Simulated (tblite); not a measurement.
# C2H4FNSi (SMILES F[SiH]1C=NC1): GFN1-xTB

Aim: the vertical singlet–triplet gap of C2H4FNSi at GFN1-xTB, from 2 runs. 

Program for the calculation: tblite 0.8.0.

31 further runs of the same task are left out: 31 set aside as unsound or not needed.

**1. The molecule**

The species is C2H4FNSi (9 atoms), meant as a singlet with charge 0. SMILES: `F[SiH]1C=NC1`. The shape is that of a GFN2-xTB optimisation.

Bond lengths: F1–Si2 1.614 Å, Si2–C3 1.906 Å, C3–N4 1.275 Å, Si2–C5 1.930 Å, N4–C5 1.472 Å, Si2–H6 1.446 Å, C3–H7 1.081 Å, C5–H8 1.090 Å, C5–H9 1.089 Å. Some angles: F1–Si2–C3 116.6°, F1–Si2–C5 115.8°, C3–Si2–C5 68.4°, Si2–C3–N4 98.0°, C3–N4–C5 103.1°, Si2–C5–N4 90.4°, F1–Si2–H6 105.6°, C3–Si2–H6 123.7°, C5–Si2–H6 123.6°, Si2–C3–H7 140.7°.

**2. Energy and forces at GFN1-xTB**

Contents of job.py:

```python
import json
import numpy as np
from tblite.interface import Calculator

symbols = ["F", "Si", "C", "N", "C", "H", "H", "H", "H"]
numbers = np.array([9, 14, 6, 7, 6, 1, 1, 1, 1])
positions = np.array([  # bohr
    [-3.179653, -0.616882, 2.951393],
    [-1.141489, 0.937096, 1.299376],
    [2.182067, -0.439324, 1.124576],
    [2.148845, -1.103978, -1.191661],
    [-0.417214, -0.412319, -2.011613],
    [-1.664376, 3.577100, 1.777325],
    [3.841379, -0.715507, 2.282203],
    [-1.440803, -2.096368, -2.612376],
    [-0.328775, 0.870181, -3.619203],
])

xtb = Calculator("GFN1-xTB", numbers, positions, charge=0, uhf=0)
xtb.set("accuracy", 0.1)
xtb.add("spin-polarization", 1.0)
sp = xtb.singlepoint()

print(f"Total energy: {sp.get('energy') * 27.211386:.8f} eV")
eps = np.atleast_2d(sp.get("orbital-energies")) * 27.211386
occ = np.atleast_2d(sp.get("orbital-occupations"))
filled = occ.sum(axis=0) if eps.shape[0] == 1 else occ[0]
homo = np.nonzero(filled > 0.5)[0].max()
print("  MO   occupation   energy/eV")
for i in range(max(0, homo - 4), min(eps.shape[1], homo + 5)):
    print(f"{i + 1:4d} {filled[i]:10.4f} {eps[0, i]:12.4f}")
mu = sp.get("dipole") * 2.541746
print(f"|mu|: {np.linalg.norm(mu):.4f} D, components " + " ".join(f"{c:.4f}" for c in mu))
q = sp.get("charges")
g = sp.get("gradient")
print("atom     charge      dE/dx        dE/dy        dE/dz   (Eh/bohr)")
for i, s in enumerate(symbols):
    print(f"{s:<2}{i + 1:<3} {q[i]:9.4f} {g[i, 0]:12.7f} {g[i, 1]:12.7f} {g[i, 2]:12.7f}")
print(f"gradient norm {np.linalg.norm(g):.6f} Eh/bohr")
out = {k: np.asarray(sp.get(k)).tolist() for k in ("energy", "gradient", "charges", "dipole", "orbital-energies", "orbital-occupations")}
out.update(symbols=symbols, positions=(positions * 0.529177210903).tolist())
json.dump(out, open("results.json", "w"))
```

On the command line:

```bash
python job.py
```

Output:

```text
------------------------------------------------------------
  cycle        total energy    energy error   density error
------------------------------------------------------------
      1     -16.45440293450  -1.6591170E+01   4.1749397E-01
      2     -16.56501867835  -1.1061574E-01   2.5298147E-01
      3     -16.56662792275  -1.6092444E-03   1.2446234E-01
      4     -16.58027398093  -1.3646058E-02   1.7507458E-02
      5     -16.58116020632  -8.8622539E-04   5.3958045E-03
      6     -16.58125318700  -9.2980683E-05   3.1836278E-03
      7     -16.58128775741  -3.4570405E-05   3.1112945E-04
      8     -16.58128770182   5.5583381E-08   1.9648727E-04
      9     -16.58128792872  -2.2689652E-07   2.0898625E-05
     10     -16.58128793068  -1.9562378E-09   3.3565916E-06
     11     -16.58128793063   4.6220805E-11   3.9581168E-06
     12     -16.58128793072  -8.8075325E-11   6.1354037E-08
------------------------------------------------------------

 total:                                   0.013 sec
Total energy: -451.19982626 eV
  MO   occupation   energy/eV
  10     1.0000     -13.7055
  11     1.0000     -13.6318
  12     1.0000     -12.2605
  13     1.0000     -11.4887
  14     1.0000     -10.9714
  15     0.0000      -7.6324
  16     0.0000      -5.3687
  17     0.0000      -4.3982
  18     0.0000      -3.6290
|mu|: 2.0046 D, components -0.7157 1.8392 0.3516
atom     charge      dE/dx        dE/dy        dE/dz   (Eh/bohr)
F 1     -0.2315   -0.0086784   -0.0084089    0.0069626
Si2      0.4100   -0.0022090    0.0141993   -0.0013118
C 3      0.0688   -0.0089170   -0.0061509   -0.0317164
N 4     -0.2759    0.0102206   -0.0035484    0.0021462
C 5     -0.0156    0.0195742   -0.0047060    0.0130845
H 6     -0.0349    0.0007084    0.0006481   -0.0009453
H 7      0.0116   -0.0077816    0.0029010    0.0002989
H 8      0.0395   -0.0008868    0.0034215    0.0046340
H 9      0.0281   -0.0020303    0.0016443    0.0068471
gradient norm 0.048813 Eh/bohr
```

Wall time 0.24 s (1 thread of Intel Xeon at 2.70GHz, shared host).

**3. The triplet**

Contents of geom.xyz:

```xyz
9

F     -1.682600    -0.326440     1.561810
Si    -0.604050     0.495890     0.687600
C      1.154700    -0.232480     0.595100
N      1.137120    -0.584200    -0.630600
C     -0.220780    -0.218190    -1.064500
H     -0.880750     1.892920     0.940520
H      2.032770    -0.378630     1.207690
H     -0.762440    -1.109350    -1.382410
H     -0.173980     0.460480    -1.915200
```

Contents of xtb_job.py:

```python
"""GFN1-xTB energy and gradient"""
import json
import numpy as np
from tblite.interface import Calculator
from tblite.interface import symbols_to_numbers

symbols = list(map(str, np.loadtxt("geom.xyz", skiprows=2, usecols=0, dtype=str, ndmin=1)))
numbers = np.array(symbols_to_numbers(symbols))
positions = np.loadtxt("geom.xyz", skiprows=2, usecols=(1, 2, 3), ndmin=2) / 0.52917721

calc = Calculator("GFN1-xTB", numbers, positions, charge=0, uhf=2)
calc.set("verbosity", 0)
calc.set("accuracy", 0.1)
calc.add("spin-polarization", 1.0)
result = calc.singlepoint()

print(f"Energy: {result.get('energy') * 2625.4996:.8f} kJ/mol")
eps = np.atleast_2d(result.get("orbital-energies")) * 27.211386
occ = np.atleast_2d(result.get("orbital-occupations"))
filled = occ.sum(axis=0) if eps.shape[0] == 1 else occ[0]
homo = np.nonzero(filled > 0.5)[0].max()
print("  MO   occupation   energy/eV")
for i in range(max(0, homo - 4), min(eps.shape[1], homo + 5)):
    print(f"{i + 1:4d} {filled[i]:10.4f} {eps[0, i]:12.4f}")
mu = result.get("dipole") * 2.541746
print(f"Dipole moment: {np.linalg.norm(mu):.4f} D, components " + " ".join(f"{c:.4f}" for c in mu))
q = result.get("charges")
g = result.get("gradient")
print("atom     charge      dE/dx        dE/dy        dE/dz   (Eh/bohr)")
for i, s in enumerate(symbols):
    print(f"{s:<2}{i + 1:<3} {q[i]:9.4f} {g[i, 0]:12.7f} {g[i, 1]:12.7f} {g[i, 2]:12.7f}")
print(f"gradient norm {np.linalg.norm(g):.6f} Eh/bohr")
out = {k: np.asarray(result.get(k)).tolist() for k in ("energy", "gradient", "charges", "dipole", "orbital-energies", "orbital-occupations")}
out.update(symbols=symbols, positions=(positions * 0.529177210903).tolist())
json.dump(out, open("results.json", "w"))
```

On the command line:

```bash
python xtb_job.py
```

Output:

```text
Energy: -43249.38343702 kJ/mol
  MO   occupation   energy/eV
  11     1.0000     -13.8042
  12     1.0000     -12.4575
  13     1.0000     -11.6015
  14     1.0000     -11.2043
  15     1.0000      -7.8307
  16     0.0000      -5.4295
  17     0.0000      -4.4740
  18     0.0000      -3.6833
  19     0.0000      -2.7125
Dipole moment: 2.2100 D, components -1.0727 1.9320 -0.0273
atom     charge      dE/dx        dE/dy        dE/dz   (Eh/bohr)
F 1     -0.2315   -0.0060077   -0.0086085    0.0053953
Si2      0.4088   -0.0237275    0.0209076    0.0035113
C 3     -0.0252   -0.0214696   -0.0223171   -0.1045784
N 4     -0.2505    0.0320279    0.0048087    0.0628428
C 5      0.0103    0.0208961   -0.0004906    0.0273703
H 6     -0.0047    0.0003472    0.0036691   -0.0006668
H 7      0.0280   -0.0024628   -0.0020196   -0.0061449
H 8      0.0384    0.0014493    0.0037509    0.0050512
H 9      0.0265   -0.0010528    0.0002996    0.0072191
gradient norm 0.139243 Eh/bohr
```

Wall time 0.24 s (1 thread of Intel Xeon at 2.70GHz, shared host).

**4. What came out**

Level: GFN1-xTB.

| quantity | value |
| --- | --- |
| singlet: total energy | -16.58129 Eh |
| singlet: dipole moment | 2.00 D |
| singlet: HOMO energy | -10.97 eV |
| singlet: LUMO energy | -7.63 eV |
| singlet: HOMO–LUMO gap | 3.34 eV |
| singlet: largest force on an atom | 1.723 eV/Å |
| triplet: total energy | -16.47282 Eh |
| triplet: dipole moment | 2.21 D |
| triplet: HOMO energy (as the program lists it) | -7.83 eV |
| triplet: LUMO energy (as the program lists it) | -5.43 eV |
| triplet: largest force on an atom | 5.608 eV/Å |
| vertical energy of the triplet above the singlet | 2.952 eV |

**Reading.** At this shape the triplet lies 2.95 eV (285 kJ/mol) above the singlet. The largest force (singlet) is 1.72 eV/Å: the shape isn't a stationary point for this species at this level. Mulliken charges (singlet) run from -0.28 on N4 to +0.41 on Si2. Mulliken charges (triplet) run from -0.25 on N4 to +0.41 on Si2.
